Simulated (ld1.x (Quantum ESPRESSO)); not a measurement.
**Magnesium: generating and testing an ultrasoft potential**

Do these settings give a usable potential? It is generated, then checked for transferability, scattering, ghosts and hardness.

The numbers are computed with ld1.x (Quantum ESPRESSO) 7.5 (PBE, scalar-relativistic, spin-unpolarised reference atom).

## (1) Starting point

The settings as typed:

```json
{
  "element": "magnesium (Mg, Z = 12)",
  "type": "ultrasoft",
  "frozen core": "[He]",
  "valence charge": "10",
  "reference configuration": "2s2 2p6 3s2 3p0",
  "partial waves": "2s (bound): rcut 0.95, rcutus 1.25 bohr; 3s (bound): rcut 0.95, rcutus 1.25 bohr; 2p (bound): rcut 1.05, rcutus 1.30 bohr; 3p (bound, empty): rcut 1.05, rcutus 1.30 bohr; 3d channel at 0.45 Ry: rcut 1.30, rcutus 1.40 bohr; 3d channel at 2 Ry: rcut 1.30, rcutus 1.40 bohr",
  "local potential": "all-electron potential smoothed inside 0.95 bohr (lloc = -1)",
  "core correction": "Bessel-smoothed model core inside 0.95 bohr",
  "augmentation charge": "PSQ, radius 0.80 bohr"
}
```

## (2) The generation run

Input file Mg.in:

```
 &input
   title='Mg', zed=12., rel=1, dft='PBE', iswitch=3,
   config='[Ne] 3s2 3p0 3d-2',
   nld=3, rlderiv=1.55, eminld=-8.0, emaxld=5.0, deld=0.04
 /
 &inputp
   pseudotype=3, tm=.true., lloc=-1, rcloc=0.95,
   nlcc=.true., new_core_ps=.true., rcore=0.95,
   which_augfun='PSQ', rmatch_augfun=0.80,
   file_pseudopw='Mg.UPF', file_wfcaegen='ae.wfc', file_wfcncgen='nc.wfc', file_beta='beta', file_chi='chi', file_wfcusgen='us.wfc'
 /
6
2S  1  0   2.00   0.00  0.95  1.25  0.0
3S  2  0   2.00   0.00  0.95  1.25  0.0
2P  2  1   6.00   0.00  1.05  1.30  0.0
3P  3  1   0.00   0.00  1.05  1.30  0.0
3D  3  2  -2.00   0.45  1.30  1.40  0.0
3D  3  2  -2.00   2.00  1.30  1.40  0.0
 &test
   configts(1)='2s2 2p6 3s2 3p0'
 /
```

The run is started by

```
$ ld1.x < Mg.in > Mg.out
```

What the program wrote to Mg.out (without the banner and most projector matrices):

```text
     Program LD1 v.7.5
     --------------------------- All-electron run ----------------------------

     Mg
     scalar relativistic calculation

     atomic number is 12.00
     dft =PBE   lsd =0 sic =0 latt =0  beta=0.20 tr2=1.0E-14
     Exchange-correlation= PBE
                           (   1   4   3   4   0   0   0)
     mesh =1129 r(mesh) = 100.99726 a.u. xmin = -7.00 dx = 0.01250
     1 Ry =  13.60569312 eV, c = 137.03599908

     n l     nl                  e(Ry)          e(Ha)          e(eV)
     1 0     1S 1( 2.00)       -92.5826       -46.2913     -1259.6501
     2 0     2S 1( 2.00)        -5.8685        -2.9343       -79.8453
     2 1     2P 1( 6.00)        -3.4260        -1.7130       -46.6137
     3 0     3S 1( 2.00)        -0.3458        -0.1729        -4.7054
     3 1     3P 1( 0.00)        -0.0978        -0.0489        -1.3300

     final scf error:  8.8E-15 reached in  33 iterations

     Etot =    -400.560618 Ry,    -200.280309 Ha,   -5449.904849 eV

     Ekin =     401.022627 Ry,     200.511314 Ha,    5456.190804 eV
     Encl =    -960.774890 Ry,    -480.387445 Ha,  -13072.008314 eV
     Eh   =     191.866635 Ry,      95.933317 Ha,    2610.478556 eV
     Exc  =     -32.674991 Ry,     -16.337495 Ha,    -444.565895 eV

     normalization and overlap integrals

     s(1S/1S) =  1.000000  <r> =   0.1306  <r2> =    0.0230  r(max) =   0.0854
     s(2S/2S) =  1.000000  <r> =   0.6972  <r2> =    0.5856  r(max) =   0.5434
     s(2P/2P) =  1.000000  <r> =   0.6894  <r2> =    0.6113  r(max) =   0.4796
     s(3S/3S) =  1.000000  <r> =   3.1504  <r2> =   11.6544  r(max) =   2.5602
     s(3P/3P) =  1.000000  <r> =   4.5936  <r2> =   25.5117  r(max) =   3.4559

     ------------------------ End of All-electron run ------------------------

     --------------------- Generating US pseudopotential ---------------------

      Generating local potential from pseudized AE potential:
      Matching radius rcloc =   0.9500

      Local pseudo, rcloc= 0.942 Estimated cut-off energy=    27.21 Ry

      Computing core charge for nlcc:

       r > 0.95 : true rho core
      Core charge pseudized with two Bessel functions
      Integrated core pseudo-charge :   0.00
      Wfc-us  2S rcutus= 1.240  Estimated cut-off energy=    34.45 Ry
      Wfc-us  3S rcutus= 1.240  Estimated cut-off energy=    72.12 Ry
      Wfc-us  2P rcutus= 1.304  Estimated cut-off energy=    48.74 Ry
      Wfc-us  3P rcutus= 1.304  Estimated cut-off energy=    93.92 Ry
      Wfc-us  3D rcutus= 1.405  Estimated cut-off energy=    52.39 Ry
      Wfc-us  3D rcutus= 1.405  Estimated cut-off energy=    54.14 Ry

     Q pseudized with Bessel functions
     Expected ecutrho=     651.5165 due to l1=  2   l2=  2

     ------------------- End of pseudopotential generation -------------------

     [... the all-electron block is printed once more ...]


     Computing logarithmic derivative in   1.54321
     Computing logarithmic derivative in   1.54321
     Computing the partial wave expansion
     R is outside the sphere for l=    0 j= 0.00
     R is outside the sphere for l=    0 j= 0.00
     R is outside the sphere for l=    1 j= 0.00
     R is outside the sphere for l=    1 j= 0.00
     R is outside the sphere for l=    2 j= 0.00
     R is outside the sphere for l=    2 j= 0.00

     ---------------------- Testing the pseudopotential ----------------------

     Mg
     scalar relativistic calculation

     atomic number is 12.00   valence charge is 10.00
     dft =PBE   lsd =0 sic =0 latt =0  beta=0.20 tr2=1.0E-14
     mesh =1129 r(mesh) = 100.99726 xmin = -7.00 dx = 0.01250

     n l     nl             e AE (Ry)        e PS (Ry)    De AE-PS (Ry)
     1 0     2S   1( 2.00)       -5.86852       -5.86847       -0.00005
     2 1     2P   1( 6.00)       -3.42605       -3.42600       -0.00005
     2 0     3S   1( 2.00)       -0.34584       -0.34584       -0.00001
     3 1     3P   1( 0.00)       -0.09776       -0.09775       -0.00000

     eps = 1.1E-16  iter =  6

     Etot =    -400.560618 Ry,    -200.280309 Ha,   -5449.904849 eV
     Etotps =  -126.611321 Ry,     -63.305661 Ha,   -1722.634781 eV

     Ekin =      29.641784 Ry,      14.820892 Ha,     403.297017 eV
     Encl =    -263.402180 Ry,    -131.701090 Ha,   -3583.769226 eV
     Ehrt =      98.682559 Ry,      49.341279 Ha,    1342.644610 eV
     Ecxc =     -16.919714 Ry,      -8.459857 Ha,    -230.204441 eV
     (Ecc =      -0.000041 Ry,      -0.000020 Ha,      -0.000558 eV)
     Epseu=      25.386230 Ry,      12.693115 Ha,     345.397260 eV

     ---------------------- End of pseudopotential test ----------------------
```

Wall time 3.7 s (1 thread of Neoverse-V1, shared host). This counts the later configuration tests of the new file too.

All-electron and pseudo partial waves u(r) = r·R(r), from the program's wave files:

```csv
r (bohr),3p AE,3p PS,2s AE,2s PS
0.070,-0.0271,-0.0125,-0.5600,0.2125
0.140,-0.0736,-0.0477,-0.2658,0.4163
0.210,-0.1144,-0.0993,0.2104,0.6032
0.280,-0.1424,-0.1583,0.6338,0.7662
0.350,-0.1570,-0.2144,0.9399,0.8998
0.420,-0.1597,-0.2583,1.1278,1.0002
0.490,-0.1529,-0.2829,1.2185,1.0659
0.560,-0.1390,-0.2849,1.2370,1.0972
0.630,-0.1200,-0.2647,1.2058,1.0965
0.700,-0.0973,-0.2262,1.1427,1.0676
0.770,-0.0723,-0.1756,1.0609,1.0157
0.840,-0.0458,-0.1197,0.9700,0.9468
0.910,-0.0185,-0.0649,0.8764,0.8669
0.980,0.0091,-0.0156,0.7844,0.7818
1.050,0.0366,0.0261,0.6968,0.6967
1.120,0.0637,0.0606,0.6152,0.6155
1.190,0.0902,0.0897,0.5405,0.5405
1.260,0.1160,0.1159,0.4728,0.4728
1.330,0.1409,0.1409,0.4122,0.4122
1.400,0.1649,0.1649,0.3582,0.3582
1.470,0.1880,0.1880,0.3104,0.3104
1.540,0.2100,0.2100,0.2684,0.2684
1.610,0.2311,0.2311,0.2316,0.2316
1.680,0.2512,0.2512,0.1995,0.1995
1.750,0.2704,0.2704,0.1716,0.1716
1.820,0.2886,0.2886,0.1474,0.1474
```

(Continued in part 2 of 2.)
